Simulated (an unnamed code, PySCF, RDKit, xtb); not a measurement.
**Isomers of C7H9S+, a sample narrowed down**

A sample of isomers of C7H9S+ (charge +1) is drawn. Aim: find which of them has the lowest free energy at 298.15 K, then its properties. The sample is small against all isomers, and the most stable one of this formula need not be in it.

The funnel: GFN2-xTB relaxations, single points with a density functional, relaxations at PBE-D3(BJ)/def2-SVP, harmonic vibrations (at GFN2-xTB), and a last energy at a higher level. All values are calculated.

### Step 1. Possible bonding patterns

Isomers were taken from a list of plausible structures; this is a sample, not all of them. That gives 11 candidates.

| label | SMILES | spin |
| --- | --- | --- |
| c078 | C#C[C+](C)C(=C)SC | singlet |
| c172 | C[c+]1cc1C1CSC1 | singlet |
| c267 | CC(=S)CC[c+]1cc1 | singlet |
| c355 | CCc1cc[s+]cc1 | singlet |
| c403 | CC(=S)[C@@H]1[CH+]C=CC1 | singlet |
| c486 | C=CSc1[cH+]c1CC | singlet |
| c659 | CSC1=CC=CC[CH+]1 | singlet |
| c698 | CSC1=CC=C[CH+]C1 | singlet |
| c754 | C[c+]1c2c1CSCC2 | singlet |
| c836 | CCc1cccc[s+]1 | singlet |
| c933 | C#CC[CH+]/C=C\SC | singlet |

Candidates are built by distance geometry, with a force field where one applies, in up to four conformers (letters a to d).

### Step 2. Cheap relaxation of all starts

All 25 starts are relaxed the same way. One of them, c078c (taken from a list of plausible isomers, embedded by distance geometry and MMFF94), in full:

Contents of start.xyz:

```xyz
17
c078c
C      1.759017    -1.787836    -0.913308
C      0.817262    -1.472020    -0.285000
C     -0.309826    -1.099636     0.544471
C     -1.399485    -2.091668     0.818380
C     -0.345386     0.263062     1.154490
C      0.230191     1.286222     0.599952
C     -2.676070     1.343214     2.104791
S     -1.202866     0.469168     2.676124
H      2.614388    -2.080400    -1.529149
H     -1.320572    -2.895861     0.117527
H     -1.349069    -2.489228     1.843046
H     -2.397343    -1.650435     0.657586
H      0.797701     1.272043    -0.380451
H      0.186786     2.316412     1.062230
H     -3.220422     0.752545     1.320826
H     -2.412260     2.318601     1.653739
H     -3.359271     1.480114     2.907161
```

Started as:

```bash
$ xtb start.xyz --gfn 2 --opt --chrg 1
```

What it wrote, shortened:

```text
* xtb version 6.7.1
[...]
          :  # basis functions                  47          :
[...]
          :  # electrons                        42          :
[...]
          :  Hamiltonian                  GFN2-xTB          :
[...]
          :  net charge                          1          :
          :  unpaired electrons                  0          :
[...]
   *** convergence criteria satisfied after 22 iterations ***
[...]
   *** GEOMETRY OPTIMIZATION CONVERGED AFTER 49 ITERATIONS ***
[...]
   *** convergence criteria satisfied after 3 iterations ***
[...]
         ::                     SUMMARY                     ::
         :::::::::::::::::::::::::::::::::::::::::::::::::::::
         :: total energy             -22.252288872065 Eh    ::
         :: gradient norm              0.000527877159 Eh/a0 ::
         :: HOMO-LUMO gap              0.160122385894 eV    ::
         ::.................................................::
         :: SCC energy               -22.657299694654 Eh    ::
         :: -> isotropic ES            0.085415208377 Eh    ::
         :: -> anisotropic ES         -0.019936742755 Eh    ::
         :: -> anisotropic XC          0.025653403779 Eh    ::
         :: -> dispersion             -0.012082334970 Eh    ::
         :: repulsion energy           0.405010822589 Eh    ::
         :: add. restraining           0.000000000000 Eh    ::
         :: total charge               1.000000000000 e     ::
         :::::::::::::::::::::::::::::::::::::::::::::::::::::
[...]
        21        1.9135           -0.5329165             -14.5014 (HOMO)
        22        0.0865           -0.5270321             -14.3413 (LUMO)
[...]
          | TOTAL ENERGY              -22.252288872065 Eh   |
          | GRADIENT NORM               0.000527877159 Eh/α |
          | HOMO-LUMO GAP               0.160122385894 eV   |
           -------------------------------------------------
[...]
```

### Step 3. Distinct minima at GFN2-xTB

25 of the 25 relaxations converged; 2 ended on a minimum already found. 23 distinct structures remain, the lowest 22 here:

| label | start | SMILES after | spin | energy (kcal/mol) | note |
| --- | --- | --- | --- | --- | --- |
| c355a | drawn | CCc1cc[s+]cc1 | singlet | 0.0 |  |
| c836a | drawn | CCc1cccc[s+]1 | singlet | 0.4 |  |
| c403b | drawn | CC1=[S+][C@H]2C=C[C@@H]1C2 | singlet | 6.5 | bonds changed |
| c698a | drawn | CSC1=CC=C[CH+]C1 | singlet | 7.6 |  |
| c659a | drawn | CSC1=CC=CC[CH+]1 | singlet | 21.6 |  |
| c403a | drawn | CC(=S)[C@@H]1[CH+]C=CC1 | singlet | 32.7 |  |
| c754a | drawn | C[c+]1c2c1CSCC2 | singlet | 45.6 |  |
| c754b | drawn | C[c+]1c2c1CSCC2 | singlet | 45.6 |  |
| c267d | drawn | CC1=[S+][C@H]2C=C2CC1 | singlet | 48.5 | bonds changed |
| c172b | drawn | C[c+]1cc1C1CSC1 | singlet | 61.6 |  |
| c172a | drawn | C[c+]1cc1C1CSC1 | singlet | 62.1 |  |
| c172c | drawn | C[c+]1cc1C1CSC1 | singlet | 62.2 |  |
| c933b | drawn | C#CC[CH+]/C=C\SC | singlet | 62.3 |  |
| c933a | drawn | C#CC[CH+]/C=C\SC | singlet | 62.7 |  |
| c933c | drawn | C#CC[CH+]/C=C\SC | singlet | 63.6 |  |
| c486b | drawn | C=CSc1[cH+]c1CC | singlet | 64.7 |  |
| c486d | drawn | C=CSc1[cH+]c1CC | singlet | 64.7 |  |
| c486a | drawn | C=CSc1[cH+]c1CC | singlet | 65.4 |  |
| c486c | drawn | C=CSc1[cH+]c1CC | singlet | 66.4 |  |
| c267c | drawn | CC(=S)CC[c+]1cc1 | singlet | 70.0 |  |
| c078c | drawn | C#C[C+](C)C(=C)SC | singlet | 71.0 |  |
| c078a | drawn | C#C[C+](C)C(=C)SC | singlet | 76.2 |  |

### Step 4. Screening with a density functional

A choice of the minima (the low ones first, few conformers of a pattern, up to a cap) and the lowest that fell apart get a single point at r2SCAN-D4/def2-SVP on the tight-binding geometry, and one at HF/STO-3G for comparison. The lowest singlets are also tried as triplets at the same geometry (label ending in t). The first, c355a:

Contents of input.yaml:

```yaml
crystal:
  periodic: [false, false, false]
  atoms:
    - {symbol: C, position_ang: [-0.555908, -1.583904, -0.736286]}
    - {symbol: C, position_ang: [-0.979640, -0.117933, -0.942187]}
    - {symbol: C, position_ang: [-0.669336, 0.656179, 0.284783]}
    - {symbol: C, position_ang: [0.590505, 1.256796, 0.430520]}
    - {symbol: C, position_ang: [0.981005, 1.955640, 1.538806]}
    - {symbol: C, position_ang: [-1.408169, 1.389898, 2.498847]}
    - {symbol: C, position_ang: [-1.615900, 0.733821, 1.317816]}
    - {symbol: S, position_ang: [0.018187, 2.209217, 2.911644]}
    - {symbol: H, position_ang: [0.511418, -1.654882, -0.543778]}
    - {symbol: H, position_ang: [-1.092735, -2.028609, 0.097391]}
    - {symbol: H, position_ang: [-0.783523, -2.148441, -1.635097]}
    - {symbol: H, position_ang: [-2.049221, -0.088841, -1.151465]}
    - {symbol: H, position_ang: [-0.437044, 0.286722, -1.796702]}
    - {symbol: H, position_ang: [1.294882, 1.165313, -0.385635]}
    - {symbol: H, position_ang: [1.962175, 2.403975, 1.596529]}
    - {symbol: H, position_ang: [-2.175171, 1.424970, 3.258874]}
    - {symbol: H, position_ang: [-2.572753, 0.251042, 1.167850]}
basis:
  gaussian:
    orbitals: def2-SVP
hamiltonian:
  xc: r2scan
  dispersion: d4
total_charge: 1
scf:
  lower_state_search: "off"
```

Started as:

```bash
$ dft run input.yaml --threads 4 --pin off --max-ram 7830MiB --events-out events.jsonl --progress --plain --runs-dir runs
```

What it wrote, shortened:

```text
Warning: RAYON_NUM_THREADS=4 ignored (pool sized by the plan → 4); use --threads N
Functional definition: r2SCAN
  name "r2SCAN"
[...]
1833 factors; their error is unknown
[...]
mean field -18220.11198559 eV, -669.5767654348 hartree, gradient 5.4e-6 eV, S^2 0.000000; 0 other end points of the search recorded, 0 dependent functions left out
reference -18220.11199641 eV, -669.5767658326 hartree; 33, 33 occupied and 128, 128 virtual orbitals, 1833 factors
Total energy: -18220.23230119 eV, -669.5811869516 hartree
Checks for a lower state left out: stability, starts, cluster_reference, orbital_swaps, neighbouring_geometries, increment
```

Run time: 2.8 s. Hardware: 4 threads of Arm Neoverse V1, shared host; peak memory 0.23 GiB.

Relative energies in kcal/mol, each column from its lowest structure that stays in one piece:

| label | SMILES | spin | GFN2-xTB | HF/STO-3G | r2SCAN-D4/def2-SVP |
| --- | --- | --- | --- | --- | --- |
| c836a | CCc1cccc[s+]1 | singlet | 0.4 | 0.7 | 0.0 |
| c355a | CCc1cc[s+]cc1 | singlet | 0.0 | 0.0 | 0.7 |
| c698a | CSC1=CC=C[CH+]C1 | singlet | 7.6 | 18.0 | 9.9 |
| c403b | CC1=[S+][C@H]2C=C[C@@H]1C2 | singlet | 6.5 | 10.7 | 24.1 |
| c659a | CSC1=CC=CC[CH+]1 | singlet | 21.6 | 37.8 | 24.4 |
| c698at | CSC1=CC=C[CH+]C1 | triplet | – | – | 52.3 |
| c836at | CCc1cccc[s+]1 | triplet | – | – | 75.5 |
| c355at | CCc1cc[s+]cc1 | triplet | – | – | 79.9 |

### Step 5. Relaxing the best candidates

3 candidates are relaxed at PBE-D3(BJ)/def2-SVP (chosen among the lowest in one piece). The first, c836a:

Contents of input.yaml:

```yaml
crystal:
  periodic: [false, false, false]
  atoms:
    - symbol: C
      position_ang: [2.515665, -0.667036, -1.345438]
    - symbol: C
      position_ang: [1.075191, -0.183451, -1.578869]
    - symbol: C
      position_ang: [0.118090, -1.171283, -1.013056]
    - symbol: C
      position_ang: [-0.215517, -1.189250, 0.330016]
    - symbol: C
      position_ang: [-1.055714, -2.123686, 0.913045]
    - symbol: C
      position_ang: [-1.655061, -3.160870, 0.195041]
    - symbol: C
      position_ang: [-1.459543, -3.334310, -1.147725]
    - symbol: S
      position_ang: [-0.486218, -2.333361, -2.109565]
    - symbol: H
      position_ang: [2.716472, -0.797586, -0.285492]
    - symbol: H
      position_ang: [2.692896, -1.610598, -1.855387]
    - symbol: H
      position_ang: [3.207042, 0.071878, -1.738367]
    - symbol: H
      position_ang: [0.910962, -0.061256, -2.650278]
    - symbol: H
      position_ang: [0.943037, 0.782717, -1.089290]
    - symbol: H
      position_ang: [0.208769, -0.414705, 0.955246]
    - symbol: H
      position_ang: [-1.257862, -2.047688, 1.971360]
    - symbol: H
      position_ang: [-2.299472, -3.854228, 0.716411]
    - symbol: H
      position_ang: [-1.931121, -4.141779, -1.688661]
basis:
  gaussian:
    orbitals: def2-SVP
scf:
  lower_state_search: off
relax:
  f_tol: 0.006
hamiltonian:
  xc: pbe
  dispersion: d3bj
total_charge: 1
```

Started as:

```bash
$ dft run input.yaml --threads 4 --pin off --max-ram 7830MiB --events-out events.jsonl --progress --plain --runs-dir runs
```

What it wrote, shortened:

```text
Warning: RAYON_NUM_THREADS=4 ignored (pool sized by the plan → 4); use --threads N
[...]
Functional definition: PBE
  name "PBE"
[...]
1833 factors; their error is unknown
[...]
mean field -18210.89806276 eV, -669.2381600164 hartree, gradient 9.0e-6 eV, S^2 0.000000; 0 other end points of the search recorded, 0 dependent functions left out
[...]
reference -18210.89810512 eV, -669.2381615730 hartree; 33, 33 occupied and 128, 128 virtual orbitals, 1833 factors
[...]
Atom 13 at     0.285511    -0.462663     0.983995 Å, force     0.003614    -0.003026    -0.000412 eV/Å
Atom 14 at    -1.227391    -2.094516     2.019012 Å, force     0.000158    -0.000923    -0.000645 eV/Å
Atom 15 at    -2.372307    -3.876965     0.733938 Å, force    -0.000857     0.001503    -0.000272 eV/Å
Atom 16 at    -2.059286    -4.118175    -1.732537 Å, force     0.000516    -0.000595     0.001529 eV/Å
Dipole moment:    -0.289344    -0.156260     0.268018 e Å
Checks for a lower state left out: stability, starts, cluster_reference, orbital_swaps, neighbouring_geometries, increment
```

Run time: 17 s. Hardware: 4 threads of Arm Neoverse V1, shared host; peak memory 0.22 GiB.

Energy change by step (eV): 0.0000, -0.1046, -0.1143, -0.1148, -0.1152, -0.1155, -0.1156, -0.1157, -0.1158, -0.1158.

After the run. Some bond lengths: C1–C2 1.543 Å, C2–C3 1.501 Å, C3–C4 1.402 Å, C4–C5 1.402 Å, C5–C6 1.411 Å, C6–C7 1.386 Å, C3–S8 1.718 Å, C7–S8 1.706 Å, C1–H9 1.108 Å, C1–H10 1.108 Å, C1–H11 1.107 Å, C2–H12 1.109 Å, C2–H13 1.111 Å, C4–H14 1.102 Å, C5–H15 1.101 Å, C6–H16 1.101 Å. Some angles: C1–C2–C3 112.1°, C2–C3–C4 123.3°, C2–C3–S8 115.5°, C4–C3–S8 121.2°, C3–C4–C5 124.3°, C4–C5–C6 123.3°, C5–C6–C7 122.2°, C6–C7–S8 123.9°, C3–S8–C7 105.0°, C1–C2–H12 110.2°.

### Step 6. The relaxed candidates

| label | spin | r2SCAN-D4/def2-SVP (kcal/mol) | PBE-D3(BJ)/def2-SVP, relaxed (kcal/mol) | time |
| --- | --- | --- | --- | --- |
| c836a | singlet | 0.0 | 0.0 | 17 s |
| c355a | singlet | 0.7 | 0.7 | 12 s |
| c698a | singlet | 9.9 | 9.3 | 9 s |

c836a: Some bond lengths: C1–C2 1.543 Å, C2–C3 1.501 Å, C3–C4 1.402 Å, C4–C5 1.402 Å, C5–C6 1.411 Å, C6–C7 1.386 Å, C3–S8 1.718 Å, C7–S8 1.706 Å, C1–H9 1.108 Å, C1–H10 1.108 Å, C1–H11 1.107 Å, C2–H12 1.109 Å, C2–H13 1.111 Å, C4–H14 1.102 Å, C5–H15 1.101 Å, C6–H16 1.101 Å. Some angles: C1–C2–C3 112.1°, C2–C3–C4 123.3°, C2–C3–S8 115.5°, C4–C3–S8 121.2°, C3–C4–C5 124.3°, C4–C5–C6 123.3°, C5–C6–C7 122.2°, C6–C7–S8 123.9°, C3–S8–C7 105.0°, C1–C2–H12 110.2°.

c355a: Some bond lengths: C1–C2 1.547 Å, C2–C3 1.497 Å, C3–C4 1.419 Å, C4–C5 1.386 Å, C3–C7 1.419 Å, C6–C7 1.386 Å, C5–S8 1.705 Å, C6–S8 1.705 Å, C1–H9 1.108 Å, C1–H10 1.108 Å, C1–H11 1.107 Å, C2–H12 1.109 Å, C2–H13 1.109 Å, C4–H14 1.102 Å, C5–H15 1.102 Å, C6–H16 1.102 Å. Some angles: C1–C2–C3 111.0°, C2–C3–C4 119.9°, C2–C3–C7 119.9°, C4–C3–C7 120.1°, C3–C4–C5 124.1°, C4–C5–S8 124.4°, C3–C7–C6 124.1°, C7–C6–S8 124.4°, C5–S8–C6 102.7°, C1–C2–H12 109.5°.

c698a: Some bond lengths: C2–C3 1.414 Å, C3–C4 1.392 Å, C4–C5 1.434 Å, C5–C6 1.367 Å, C2–C7 1.494 Å, C6–C7 1.487 Å, C1–S8 1.810 Å, C2–S8 1.710 Å, C1–H9 1.106 Å, C1–H10 1.108 Å, C1–H11 1.108 Å, C3–H12 1.101 Å, C4–H13 1.102 Å, C5–H14 1.099 Å, C6–H15 1.101 Å, C7–H16 1.119 Å. Some angles: C2–C3–C4 120.1°, C3–C2–C7 119.5°, C3–C2–S8 117.2°, C7–C2–S8 123.2°, C3–C4–C5 122.8°, C4–C5–C6 119.4°, C5–C6–C7 121.5°, C2–C7–C6 116.6°, C1–S8–C2 104.8°, C2–C3–H12 119.9°.

### Step 7. Vibrations and thermal terms

The lowest few in one piece go on as finalists. In this search the thermal terms come from GFN2-xTB at its own nearest minimum. The first, c836a:

Contents of start.xyz:

```xyz
17
c836a
C      2.564493    -0.604528    -1.324398
C      1.100400    -0.217824    -1.619408
C      0.128275    -1.193079    -1.021027
C     -0.183211    -1.229028     0.345599
C     -1.048289    -2.161359     0.934672
C     -1.704138    -3.177569     0.208437
C     -1.542204    -3.330479    -1.159967
S     -0.549004    -2.328391    -2.118728
H      2.763833    -0.650388    -0.235555
H      2.816015    -1.588577    -1.766113
H      3.238968     0.154848    -1.764073
H      0.938402    -0.140323    -2.714242
H      0.877550     0.782524    -1.190614
H      0.285511    -0.462663     0.983995
H     -1.227391    -2.094516     2.019012
H     -2.372307    -3.876965     0.733938
H     -2.059286    -4.118175    -1.732537
```

Started as:

```bash
$ xtb start.xyz --gfn 2 --ohess tight --chrg 1
```

What it wrote, shortened:

```text
[...]
         ::                     SUMMARY                     ::
         :::::::::::::::::::::::::::::::::::::::::::::::::::::
         :: total energy             -22.364824798239 Eh    ::
         :: gradient norm              0.000154196561 Eh/a0 ::
         :: HOMO-LUMO gap              2.617888280584 eV    ::
         ::.................................................::
         :: SCC energy               -22.726026958081 Eh    ::
         :: -> isotropic ES            0.088451821400 Eh    ::
         :: -> anisotropic ES         -0.011534486231 Eh    ::
         :: -> anisotropic XC          0.015812117053 Eh    ::
         :: -> dispersion             -0.012907348102 Eh    ::
         :: repulsion energy           0.361202159842 Eh    ::
         :: add. restraining           0.000000000000 Eh    ::
         :: total charge               1.000000000000 e     ::
         :::::::::::::::::::::::::::::::::::::::::::::::::::::
[...]
          | TOTAL ENERGY              -22.364824798244 Eh   |
          | TOTAL ENTHALPY            -22.218489115456 Eh   |
          | TOTAL FREE ENERGY         -22.260536889307 Eh   |
          | GRADIENT NORM               0.000154232952 Eh/α |
[...]
```

### Step 8. Zero-point energy and free-energy terms

As xtb prints them, at 298.15 K, with its own treatment of low modes:

| label | SMILES | spin | lowest mode (cm⁻¹) | zero-point (kcal/mol) | G − E (kcal/mol) |
| --- | --- | --- | --- | --- | --- |
| c836a | CCc1cccc[s+]1 | singlet | 44 | 86.1 | 65.4 |
| c355a | CCc1cc[s+]cc1 | singlet | 42 | 86.2 | 65.5 |
| c698a | CSC1=CC=C[CH+]C1 | singlet | 103 | 84.8 | 64.3 |

### Step 9. Last filter: a higher level

Each finalist gets a single point at CCSD(T)/def2-SVP + MP2/def2-TZVPP - MP2/def2-SVP.

c836a, CCSD(T)/def2-SVP:

Contents of input.yaml:

```yaml
crystal:
  periodic: [false, false, false]
  atoms:
    - {symbol: C, position_ang: [2.564493, -0.604528, -1.324398]}
    - {symbol: C, position_ang: [1.100400, -0.217824, -1.619408]}
    - {symbol: C, position_ang: [0.128275, -1.193079, -1.021027]}
    - {symbol: C, position_ang: [-0.183211, -1.229028, 0.345599]}
    - {symbol: C, position_ang: [-1.048289, -2.161359, 0.934672]}
    - {symbol: C, position_ang: [-1.704138, -3.177569, 0.208437]}
    - {symbol: C, position_ang: [-1.542204, -3.330479, -1.159967]}
    - {symbol: S, position_ang: [-0.549004, -2.328391, -2.118728]}
    - {symbol: H, position_ang: [2.763833, -0.650388, -0.235555]}
    - {symbol: H, position_ang: [2.816015, -1.588577, -1.766113]}
    - {symbol: H, position_ang: [3.238968, 0.154848, -1.764073]}
    - {symbol: H, position_ang: [0.938402, -0.140323, -2.714242]}
    - {symbol: H, position_ang: [0.877550, 0.782524, -1.190614]}
    - {symbol: H, position_ang: [0.285511, -0.462663, 0.983995]}
    - {symbol: H, position_ang: [-1.227391, -2.094516, 2.019012]}
    - {symbol: H, position_ang: [-2.372307, -3.876965, 0.733938]}
    - {symbol: H, position_ang: [-2.059286, -4.118175, -1.732537]}
basis:
  gaussian: {orbitals: def2-SVP}
total_charge: 1
correlation: {method: ccsd_t, frozen_orbitals: {H: 0, S: 5, C: 1}}
```

Started as:

```bash
$ dft run input.yaml --threads 4 --pin off --max-ram 7830MiB --events-out events.jsonl --progress --plain --runs-dir runs
```

What it wrote, shortened:

```text
Warning: RAYON_NUM_THREADS=4 ignored (pool sized by the plan → 4); use --threads N
Functional definition: HF
  name "HF"
[...]
1654 factors; integrals over basis functions are off by at most 1.2e-3 eV
[...]
mean field -18157.49955917 eV, -667.2758012044 hartree, gradient 2.6e-6 eV, S^2 0.000000; 0 other end points of the search recorded, 0 dependent functions left out; unrestricted orbitals would lower it
12 core orbitals not correlated: weight in the atoms' cores, before any rotation towards them, 1.000 or more for the frozen orbitals, at most 0.000 for the correlated occupied ones
reference -18157.49955917 eV, -667.2758012044 hartree; 21, 21 occupied and 128, 128 virtual orbitals, 1654 factors
second order -28.91851741 eV of doubles, -0.00000000 eV of singles
cycle   1  -29.53127219 eV  change   -6.1e-1 eV  update   1.4e-1
[...]
cycle  10  -30.62143375 eV  change    2.6e-5 eV  update   2.9e-5
perturbative correction -1.35143854 eV, -0.0496644502 hartree
Total energy: -18189.47243146 eV, -668.4507825888 hartree
```

It took 59 s on 4 threads of Arm Neoverse V1, shared host; peak memory 1.7 GiB.

### Step 10. c836a at MP2/def2-TZVPP

input.yaml, as its differences from that of step 9:

```diff
@@ -21,4 +21,7 @@
 basis:
-  gaussian: {orbitals: def2-SVP}
+  gaussian:
+    orbitals: def2-TZVPP
 total_charge: 1
-correlation: {method: ccsd_t, frozen_orbitals: {H: 0, S: 5, C: 1}}
+correlation:
+  method: mp2
+  frozen_orbitals: {H: 0, S: 5, C: 1}
```

Started as:

```bash
$ dft run input.yaml --threads 4 --pin off --max-ram 7830MiB --events-out events.jsonl --progress --plain --runs-dir runs
```

What it wrote, shortened:

```text
Warning: RAYON_NUM_THREADS=4 ignored (pool sized by the plan → 4); use --threads N
[... 2 set-up lines as earlier in the session ...]
[...]
2286 factors; integrals over basis functions are off by at most 1.0e-3 eV
[...]
mean field -18169.37037137 eV, -667.7120455064 hartree, gradient 1.4e-6 eV, S^2 0.000000; 0 other end points of the search recorded, 0 dependent functions left out; unrestricted orbitals would lower it
12 core orbitals not correlated: weight in the atoms' cores, before any rotation towards them, 1.000 or more for the frozen orbitals, at most 0.000 for the correlated occupied ones
reference -18169.37037137 eV, -667.7120455064 hartree; 21, 21 occupied and 352, 352 virtual orbitals, 2286 factors
second order -35.25507559 eV of doubles, -0.00000000 eV of singles
Total energy: -18204.62544696 eV, -669.0076456374 hartree
```

Run time: 17 s. Hardware: 4 threads of Arm Neoverse V1, shared host; peak memory 1.6 GiB.

(Part 1 of 2 ends here.)
